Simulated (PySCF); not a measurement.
**C₆H₁₁FO: runs on many settings**

Aim: see how C₆H₁₁FO (`F[C@@H]1CCCCCO1`) answers to the choice of functional, basis, grid and SCF options.

The runs use PySCF 2.14.0, with density-fitted response routines of our own; the level of theory stands in each step. All values are computed, except where a source is named. Atoms count from 0, in the outputs and in this text.

### 1 The starting structure

19 atoms, charge 0, multiplicity 1; geometry from: GFN2-xTB.

Bonds of the start (Å): F0–C1 1.40, C1–C2 1.53, C2–C3 1.53, C3–C4 1.53, C4–C5 1.53, C5–C6 1.53, C6–O7 1.42, O7–C1 1.37, C1–H8 1.10, C2–H9 1.09, C2–H10 1.09, C3–H11 1.09, C3–H12 1.09, C4–H13 1.09, C4–H14 1.09, C5–H15 1.09, C5–H16 1.09, C6–H17 1.09, C6–H18 1.09.

### 2 Shielding tensors: PBE0/pcSseg-1

What the job is given:

```
{"job": {"kind": "nmr", "xc": "PBE0", "basis": "pcSseg-1", "pop": false, "scf": {"conv": 1e-11}}, "charge": 0, "multiplicity": 1}
F      0.888347     2.620949     0.519788
C      0.691065     1.317837     0.991661
C      1.472809     0.386481     0.058913
C      0.978842    -1.059805     0.102598
C     -0.214576    -1.304831    -0.822410
C     -1.510205    -0.673300    -0.318139
C     -1.393025     0.827252    -0.051704
O     -0.647406     1.088739     1.134096
H      1.102091     1.316249     2.010834
H      1.396470     0.772872    -0.959713
H      2.522908     0.439597     0.349485
H      0.711657    -1.323588     1.127984
H      1.797066    -1.712204    -0.209212
H     -0.370705    -2.381342    -0.920850
H      0.018328    -0.914128    -1.816319
H     -2.301002    -0.834617    -1.053195
H     -1.810334    -1.153177     0.615490
H     -0.956596     1.351792    -0.907075
H     -2.385538     1.244476     0.140306
```

With the program's defaults for keys left out, this is: GIAO PBE0/pcSseg-1 NMR shielding, non-relativistic, gas phase.

On the command line:

```console
OMP_NUM_THREADS=1 python probes_run.py task.json out
```

One launch serves the whole session: the jobs run in the order shown.

Output:

```text
final grid: 149152 points
cycle   1  E = -409.7267247699  dE =  1.011e+00  |g| = 7.354e-01  |ddm| = 3.712e+00
cycle   2  E = -409.6579515792  dE =  6.877e-02  |g| = 9.990e-01  |ddm| = 1.164e+00
cycle   3  E = -409.8253053405  dE = -1.674e-01  |g| = 7.328e-02  |ddm| = 6.933e-01
cycle   4  E = -409.8261263286  dE = -8.210e-04  |g| = 3.681e-02  |ddm| = 7.519e-02
cycle   5  E = -409.8264138621  dE = -2.875e-04  |g| = 7.706e-03  |ddm| = 3.292e-02
cycle   6  E = -409.8264230553  dE = -9.193e-06  |g| = 3.064e-03  |ddm| = 7.353e-03
cycle   7  E = -409.8264246610  dE = -1.606e-06  |g| = 4.747e-04  |ddm| = 2.202e-03
cycle   8  E = -409.8264247024  dE = -4.141e-08  |g| = 1.316e-04  |ddm| = 5.125e-04
cycle   9  E = -409.8264247056  dE = -3.146e-09  |g| = 4.672e-05  |ddm| = 1.322e-04
cycle  10  E = -409.8264247061  dE = -5.313e-10  |g| = 3.996e-06  |ddm| = 4.251e-05
cycle  11  E = -409.8264247061  dE = -1.819e-12  |g| = 1.665e-06  |ddm| = 6.605e-06
converged SCF energy = -409.8264247061

GIAO shielding tensors (ppm)
atom      isotropic    diamagn.    paramagn.     s11        s22        s33       span
  0 F      311.459     473.836    -162.377    220.129    334.828    379.420    159.291
  1 C       71.183     240.489    -169.305     41.908     73.250     98.392     56.484
  2 C      147.055     250.896    -103.841    126.702    145.976    168.488     41.786
  3 C      161.588     248.162     -86.574    154.686    160.512    169.566     14.880
  4 C      151.808     246.588     -94.780    143.539    154.528    157.356     13.817
  5 C      152.003     247.455     -95.451    143.444    154.463    158.103     14.659
  6 C      120.108     245.384    -125.276     85.446    117.714    157.165     71.719
  7 O      232.184     396.671    -164.487    189.772    231.067    275.712     85.940
  8 H       25.873      28.527      -2.654     23.110     24.456     30.052      6.942
  9 H       29.906      31.645      -1.739     27.527     28.924     33.267      5.739
 10 H       29.407      30.097      -0.690     24.522     28.354     35.344     10.822
 11 H       30.380      31.295      -0.915     27.592     28.244     35.303      7.710
 12 H       30.073      30.260      -0.187     23.972     28.678     37.570     13.597
 13 H       29.689      29.756      -0.067     24.548     28.010     36.508     11.960
 14 H       30.447      31.022      -0.575     26.795     28.676     35.869      9.074
 15 H       30.127      29.580       0.547     25.243     28.140     36.997     11.753
 16 H       30.063      30.228      -0.165     26.310     28.264     35.614      9.304
 17 H       27.755      30.529      -2.774     23.906     27.610     31.748      7.843
 18 H       27.733      28.583      -0.850     21.981     27.524     33.695     11.714
```

Wall time 96 s (1 thread, shared host).

The references, computed at this level on geometries of the same kind, shield at (ppm): 1H TMS 31.72, 13C TMS 186.9, 19F CFCl3 170.9, 17O H2O 336.1. Their shielding less the atom's gives the shift. The references are single molecules in the gas phase, so shifts against H2O, NH3, PH3, H3PO4 or CFCl3 are not on the usual liquid scales and can be off by tens of ppm.

| atoms | environment | σ (ppm) | δ (ppm) | δ scaled to CDCl3 |
| --- | --- | --- | --- | --- |
| C1 | sp3 CH bonded to F and O | 71.2 | 115.7 | 111.0 |
| C6 | sp3 CH2 bonded to O | 120.1 | 66.8 | 63.3 |
| C2 | sp3 CH2 in a ring | 147.1 | 39.9 | 37.0 |
| C4 | sp3 CH2 in a ring | 151.8 | 35.1 | 32.4 |
| C5 | sp3 CH2 in a ring | 152.0 | 34.9 | 32.2 |
| C3 | sp3 CH2 in a ring | 161.6 | 25.3 | 22.8 |
| H8 | hydrogen on an sp3 CH bonded to F and O | 25.87 | 5.84 | 5.62 |
| H18 | hydrogen on an sp3 CH2 bonded to O | 27.73 | 3.98 | 3.86 |
| H17 | hydrogen on an sp3 CH2 bonded to O | 27.75 | 3.96 | 3.84 |
| H10 | hydrogen on an sp3 CH2 in a ring | 29.41 | 2.31 | 2.28 |
| H13 | hydrogen on an sp3 CH2 in a ring | 29.69 | 2.03 | 2.02 |
| H9 | hydrogen on an sp3 CH2 in a ring | 29.91 | 1.81 | 1.81 |
| H16 | hydrogen on an sp3 CH2 in a ring | 30.06 | 1.65 | 1.66 |
| H12 | hydrogen on an sp3 CH2 in a ring | 30.07 | 1.64 | 1.65 |
| H15 | hydrogen on an sp3 CH2 in a ring | 30.13 | 1.59 | 1.60 |
| H11 | hydrogen on an sp3 CH2 in a ring | 30.38 | 1.34 | 1.37 |
| H14 | hydrogen on an sp3 CH2 in a ring | 30.45 | 1.27 | 1.30 |
| F0 | fluorine on an sp3 carbon | 311.5 | -140.5 | – |
| O7 | ether oxygen | 232.2 | 103.9 | – |

The scaled column applies a straight-line fit of computed shieldings to shifts measured in CDCl3, and one for carbons that bear F (root-mean-square error 0.16 ppm for H, 1.9 ppm for C).

Ring of atoms C1, C2, C3, C4, C5, C6, O7: NICS(0) -2.5, NICS(1) -2.2, NICS(1)zz 3.0 ppm (means of both faces).

### 3 J couplings: wB97X-D/pcseg-1

Same as in step 2 but for these lines:

```diff
@@ -1,2 +1,2 @@
-{"job": {"kind": "nmr", "xc": "PBE0", "basis": "pcSseg-1", "pop": false, "scf": {"conv": 1e-11}}, "charge": 0, "multiplicity": 1}
+{"job": {"kind": "j", "xc": "wB97X-D", "basis": "pcseg-1", "scf": {"guess": "vsap"}}, "charge": 0, "multiplicity": 1}
 F      0.888347     2.620949     0.519788
```

Method: wB97X-D/pcseg-1 indirect spin-spin coupling, non-relativistic, gas phase.

Output:

```text
final grid: 149152 points
cycle   1  E = -408.0035960061  dE = -4.482e-02  |g| = 2.967e+00  |ddm| = 6.021e+00
cycle   2  E = -407.8386684957  dE =  1.649e-01  |g| = 3.308e+00  |ddm| = 5.685e+00
cycle   3  E = -410.0571412460  dE = -2.218e+00  |g| = 5.776e-01  |ddm| = 2.581e+00
cycle   4  E = -410.1052713977  dE = -4.813e-02  |g| = 2.618e-01  |ddm| = 5.445e-01
cycle   5  E = -410.1166620320  dE = -1.139e-02  |g| = 1.763e-02  |ddm| = 1.932e-01
cycle   6  E = -410.1167386636  dE = -7.663e-05  |g| = 1.075e-02  |ddm| = 3.507e-02
cycle   7  E = -410.1167637796  dE = -2.512e-05  |g| = 2.031e-03  |ddm| = 1.166e-02
cycle   8  E = -410.1167651050  dE = -1.325e-06  |g| = 7.973e-04  |ddm| = 3.983e-03
cycle   9  E = -410.1167653045  dE = -1.995e-07  |g| = 1.998e-04  |ddm| = 1.468e-03
cycle  10  E = -410.1167653189  dE = -1.434e-08  |g| = 3.871e-05  |ddm| = 3.991e-04
cycle  11  E = -410.1167653195  dE = -6.190e-10  |g| = 1.001e-05  |ddm| = 9.873e-05
converged SCF energy = -410.1167653195

Indirect spin-spin couplings (Hz)
  i      j    bonds     total        FC       PSO       DSO        SD
  0 F    1 C    1   -206.574  -232.436     8.760     1.115    15.987
  0 F    2 C    2     32.243    35.061    -3.228     0.103     0.306
  0 F    3 C    3      9.192    10.006    -0.902    -0.242     0.330
  0 F    4 C    4     -0.390    -0.364     0.165    -0.168    -0.024
  0 F    5 C    4      2.796     2.769     0.319    -0.215    -0.077
  0 F    6 C    3     -0.355    -0.550     0.350    -0.012    -0.143
  0 F    7 O    2    -40.275   -21.926   -11.006    -0.010    -7.333
  0 F    8 H    2     50.645    52.260     2.365    -0.473    -3.506
  0 F    9 H    3     15.230    16.024    -0.754     0.815    -0.856
  0 F   10 H    3     -0.182    -0.964     1.461    -0.240    -0.438
  0 F   11 H    4     -1.815    -0.995     0.252    -1.112     0.041
  0 F   12 H    4      2.092     2.089     0.991    -1.200     0.212
  0 F   16 H    5      0.588     0.857     0.824    -1.158     0.065
  0 F   17 H    4      1.571     0.888    -0.089     1.160    -0.387
  0 F   18 H    4      0.985     1.229     0.717    -0.746    -0.216
  1 C    2 C    1     52.861    53.452    -0.921     0.330         -
  1 C    3 C    2      0.101     0.142    -0.118     0.078         -
  1 C    4 C    3     -0.085    -0.095    -0.006     0.016         -
  1 C    5 C    3      0.286     0.300    -0.011    -0.004         -
  1 C    6 C    2     -2.035    -1.878    -0.172     0.015         -
  1 C    7 O    1     15.001    11.876     3.315    -0.190         -
  1 C    8 H    1    169.894   169.175    -0.741     1.460         -
  1 C    9 H    2     -5.309    -5.413    -0.099     0.202         -
  1 C   10 H    2     -0.593    -0.558    -0.234     0.199         -
  1 C   11 H    3      4.080     3.852    -0.145     0.373         -
  1 C   12 H    3      8.764     8.795     0.218    -0.248         -
  1 C   13 H    4     -0.204    -0.130     0.194    -0.268         -
  1 C   17 H    3      5.330     5.362    -0.319     0.287         -
  1 C   18 H    3      5.574     5.788     0.242    -0.455         -
  2 C    3 C    1     42.258    42.143    -0.136     0.252         -
  2 C    4 C    2     -1.085    -0.943    -0.189     0.046         -
  2 C    5 C    3     -0.018    -0.051     0.017     0.016         -
  2 C    6 C    3      1.545     1.509    -0.010     0.046         -
  2 C    7 O    2      0.067    -0.110     0.190    -0.012         -
  2 C    8 H    2      4.001     4.069    -0.075     0.007         -
  2 C    9 H    1    132.331   130.738     0.465     1.128         -
  2 C   10 H    1    133.041   131.454     0.568     1.020         -
  2 C   11 H    2     -2.411    -2.534     0.097     0.025         -
  2 C   12 H    2     -2.303    -2.371     0.082    -0.014         -
  2 C   13 H    3      8.754     8.895     0.207    -0.348         -
  2 C   14 H    3      4.157     4.071    -0.114     0.199         -
  2 C   15 H    4     -0.331    -0.244     0.184    -0.271         -
  2 C   17 H    4      0.408     0.331    -0.242     0.318         -
  2 C   18 H    4     -0.399    -0.277     0.241    -0.363         -
  3 C    4 C    1     42.906    42.869    -0.199     0.237         -
  3 C    5 C    2     -1.455    -1.359    -0.134     0.039         -
  3 C    6 C    3      1.035     1.004    -0.001     0.031         -
  3 C    7 O    3     -0.111    -0.125     0.039    -0.026         -
  3 C    8 H    3      0.042     0.035     0.038    -0.030         -
  3 C    9 H    2     -2.686    -2.805     0.107     0.012         -
  3 C   10 H    2     -2.240    -2.313     0.127    -0.054         -
  3 C   11 H    1    128.161   126.555     0.582     1.024         -
  3 C   12 H    1    131.788   130.174     0.685     0.929         -
  3 C   13 H    2     -2.303    -2.361     0.116    -0.058         -
  3 C   14 H    2     -2.028    -2.106     0.101    -0.023         -
  3 C   15 H    3      8.040     8.195     0.223    -0.378         -
  3 C   16 H    3      1.826     1.767    -0.027     0.086         -
  3 C   18 H    4     -0.372    -0.264     0.235    -0.343         -
  4 C    5 C    1     42.898    42.890    -0.226     0.235         -
  4 C    6 C    2     -1.661    -1.569    -0.139     0.047         -
  4 C    7 O    3      0.063     0.065     0.005    -0.007         -
  4 C    9 H    3      5.063     4.948    -0.143     0.258         -
  4 C   10 H    3      6.707     6.841     0.205    -0.339         -
  4 C   11 H    2     -2.192    -2.275     0.101    -0.019         -
  4 C   12 H    2     -2.504    -2.533     0.086    -0.057         -
  4 C   13 H    1    129.595   128.012     0.671     0.911         -
  4 C   14 H    1    129.962   128.377     0.606     0.979         -
  4 C   15 H    2     -1.986    -2.025     0.112    -0.073         -
  4 C   16 H    2     -2.041    -2.101     0.095    -0.036         -
  4 C   17 H    3      3.236     3.146    -0.082     0.173         -
  4 C   18 H    3      7.216     7.367     0.226    -0.376         -
  5 C    6 C    1     45.523    45.863    -0.599     0.259         -
  5 C    7 O    2     -2.517    -2.598     0.106    -0.025         -
  5 C    8 H    4     -0.385    -0.295     0.188    -0.277         -
  5 C   10 H    4     -0.549    -0.452     0.236    -0.333         -
  5 C   11 H    3      3.023     2.926    -0.076     0.172         -
  5 C   12 H    3      7.546     7.694     0.221    -0.369         -
  5 C   13 H    2     -2.427    -2.483     0.111    -0.056         -
  5 C   14 H    2     -2.133    -2.190     0.089    -0.032         -
  5 C   15 H    1    128.668   127.054     0.685     0.929         -
  5 C   16 H    1    133.390   131.861     0.536     0.993         -
  5 C   17 H    2      0.557     0.568    -0.001    -0.011         -
  5 C   18 H    2     -0.635    -0.582     0.001    -0.054         -
  6 C    7 O    1     12.565    14.084    -1.357    -0.163         -
  6 C    8 H    3      7.432     7.682     0.302    -0.551         -
  6 C    9 H    4      0.232     0.152    -0.166     0.246         -
  6 C   12 H    4     -0.400    -0.296     0.219    -0.324         -
  6 C   13 H    3      8.830     8.975     0.210    -0.355         -
  6 C   14 H    3      1.866     1.849    -0.094     0.112         -
  6 C   15 H    2      1.052     0.958     0.080     0.015         -
  6 C   16 H    2     -4.176    -4.171    -0.050     0.045         -
  6 C   17 H    1    141.330   140.336    -0.179     1.172         -
  6 C   18 H    1    147.457   146.575    -0.170     1.052         -
  7 O    8 H    2    -16.421   -16.589     0.204    -0.036         -
  7 O    9 H    3     -0.639    -0.651    -0.059     0.071         -
  7 O   10 H    3     -2.957    -3.146    -0.037     0.225         -
  7 O   11 H    4     -0.364    -0.255     0.062    -0.171         -
  7 O   15 H    3     -6.192    -6.398     0.005     0.201         -
  7 O   16 H    3     -1.668    -1.522    -0.010    -0.136         -
  7 O   17 H    2     -1.329    -0.727    -0.623     0.020         -
  7 O   18 H    2     -9.961    -9.333    -0.595    -0.033         -
  8 H    9 H    3      5.509     6.357     1.546    -2.394         -
  8 H   10 H    3      3.950     3.600    -0.354     0.704         -
  8 H   11 H    4      0.302    -0.085    -0.705     1.092         -
  8 H   12 H    4     -0.541    -0.249     0.687    -0.978         -
  8 H   13 H    5     -0.405    -0.015     0.846    -1.236         -
  8 H   14 H    5     -0.346     0.109     0.938    -1.393         -
  8 H   15 H    5     -0.235     0.296     1.070    -1.602         -
  8 H   17 H    4     -1.387    -0.625     1.291    -2.053         -
  8 H   18 H    4     -0.945    -0.313     1.311    -1.943         -
  9 H   10 H    2    -12.425   -12.235     1.397    -1.587         -
  9 H   11 H    3      8.515     9.330     1.586    -2.401         -
  9 H   12 H    3      0.204     0.422     0.479    -0.697         -
  9 H   13 H    4     -0.471    -0.071     0.814    -1.214         -
  9 H   14 H    4      0.491    -0.326    -1.638     2.455         -
  9 H   15 H    5     -0.221    -0.013     0.410    -0.617         -
  9 H   16 H    5     -0.352     0.047     0.798    -1.198         -
  9 H   17 H    5      0.879    -0.012    -1.901     2.792         -
  9 H   18 H    5     -0.157     0.225     0.721    -1.104         -
 10 H   11 H    3      0.162     0.387     0.501    -0.726         -
 10 H   12 H    3      5.765     5.557    -0.266     0.473         -
 10 H   13 H    4      0.317     0.768     1.044    -1.495         -
 10 H   14 H    4     -0.451    -0.130     0.657    -0.978         -
 10 H   15 H    5     -0.580    -0.082     1.042    -1.541         -
 10 H   16 H    5     -0.416     0.001     0.860    -1.277         -
 10 H   17 H    5     -0.221     0.145     0.704    -1.071         -
 10 H   18 H    5     -0.747    -0.146     1.197    -1.797         -
 11 H   12 H    2    -11.692   -11.354     1.550    -1.888         -
 11 H   13 H    3      0.781     0.900     0.282    -0.402         -
 11 H   14 H    3      8.588     9.474     1.670    -2.556         -
 11 H   15 H    4     -0.698    -0.218     0.957    -1.437         -
 11 H   16 H    4      0.425    -0.132    -1.168     1.725         -
 11 H   17 H    5     -0.385    -0.007     0.698    -1.076         -
 11 H   18 H    5     -0.366     0.030     0.764    -1.160         -
 12 H   13 H    3      4.047     3.962    -0.081     0.165         -
 12 H   14 H    3      0.917     1.031     0.288    -0.402         -
 12 H   15 H    4      0.419     0.901     1.123    -1.605         -
 12 H   16 H    4     -0.734    -0.334     0.812    -1.212         -
 12 H   17 H    5     -0.356    -0.006     0.729    -1.079         -
 12 H   18 H    5     -0.512     0.033     1.140    -1.685         -
 13 H   14 H    2    -11.208   -10.851     1.596    -1.953         -
 13 H   15 H    3      1.907     1.983     0.209    -0.285         -
 13 H   16 H    3      2.606     2.563     0.036     0.007         -
 13 H   17 H    4     -0.761    -0.309     0.945    -1.398         -
 13 H   18 H    4      0.626     1.106     1.126    -1.606         -
 14 H   15 H    3      2.416     2.371     0.037     0.007         -
 14 H   16 H    3      8.934     9.828     1.686    -2.580         -
 14 H   17 H    4      0.445    -0.103    -1.127     1.675         -
 14 H   18 H    4     -0.725    -0.305     0.822    -1.242         -
 15 H   16 H    2    -11.695   -11.328     1.628    -1.995         -
 15 H   17 H    3      0.121     0.192     0.282    -0.353         -
 15 H   18 H    3      2.483     2.360    -0.045     0.168         -
 16 H   17 H    3      8.239     9.135     1.629    -2.525         -
 16 H   18 H    3      1.452     1.504     0.242    -0.294         -
 17 H   18 H    2    -10.586   -10.248     1.329    -1.668         -
```

Run time: 2.2 min. Hardware: 1 thread, shared host.

The basis is not made for couplings: without tight functions at the nuclei these values are rough.

A choice of the couplings up to four bonds, sorted by the number of bonds; isotopes 13C, 19F, 1H, 17O:

| pair | bonds | J (Hz) | Fermi contact (Hz) | dihedral (°) |
| --- | --- | --- | --- | --- |
| F0–C1 | 1 | -206.6 | -232.4 | – |
| C1–H8 | 1 | 169.9 | 169.2 | – |
| C6–H18 | 1 | 147.5 | 146.6 | – |
| C6–H17 | 1 | 141.3 | 140.3 | – |
| C5–H16 | 1 | 133.4 | 131.9 | – |
| C2–H10 | 1 | 133.0 | 131.5 | – |
| C2–H9 | 1 | 132.3 | 130.7 | – |
| C3–H12 | 1 | 131.8 | 130.2 | – |
| C4–H14 | 1 | 130.0 | 128.4 | – |
| F0–H8 | 2 | 50.6 | 52.3 | – |
| F0–O7 | 2 | -40.3 | -21.9 | – |
| F0–C2 | 2 | 32.2 | 35.1 | – |
| O7–H8 | 2 | -16.4 | -16.6 | – |
| H9–H10 | 2 | -12.4 | -12.2 | – |
| H15–H16 | 2 | -11.7 | -11.3 | – |
| H11–H12 | 2 | -11.7 | -11.4 | – |
| H13–H14 | 2 | -11.2 | -10.9 | – |
| H17–H18 | 2 | -10.6 | -10.2 | – |
| F0–H9 | 3 | 15.2 | 16.0 | -37 |
| F0–C3 | 3 | 9.2 | 10.0 | -159 |
| H14–H16 | 3 | 8.9 | 9.8 | 173 |
| C6–H13 | 3 | 8.8 | 9.0 | 176 |
| C1–H12 | 3 | 8.8 | 8.8 | -156 |
| C2–H13 | 3 | 8.8 | 8.9 | 167 |
| H11–H14 | 3 | 8.6 | 9.5 | 173 |
| H9–H11 | 3 | 8.5 | 9.3 | -160 |
| H16–H17 | 3 | 8.2 | 9.1 | 172 |
| F0–C5 | 4 | 2.8 | 2.8 | – |
| F0–H12 | 4 | 2.1 | 2.1 | – |
| F0–H11 | 4 | -1.8 | -1.0 | – |
| F0–H17 | 4 | 1.6 | 0.9 | – |
| H8–H17 | 4 | -1.4 | -0.6 | – |

The spin-dipole term was solved for some atoms only; pairs without it lack that part.

The response was solved for the nuclei of C, F, H alone, so couplings that need other nuclei can be missing.

Quadrupole couplings from the field gradients of the same density:

| atom | isotope | eQq/h (MHz) | η |
| --- | --- | --- | --- |
| O7 | 17O | -11.2 | 0.83 |

Shifts (PBE0/pcSseg-1, scaled to CDCl3) and these couplings together give the proton spectrum at 600 MHz below.

1H NMR δ 5.62 (m, 1H), 3.86 (m, 1H), 3.84 (m, 1H), 2.28 (m, 1H), 2.02 (m, 1H), 1.81 (m, 1H), 1.66 (m, 1H), 1.65 (m, 1H), 1.60 (m, 1H), 1.37 (m, 1H), 1.30 (m, 1H).

(Part 1 of 3 ends here.)
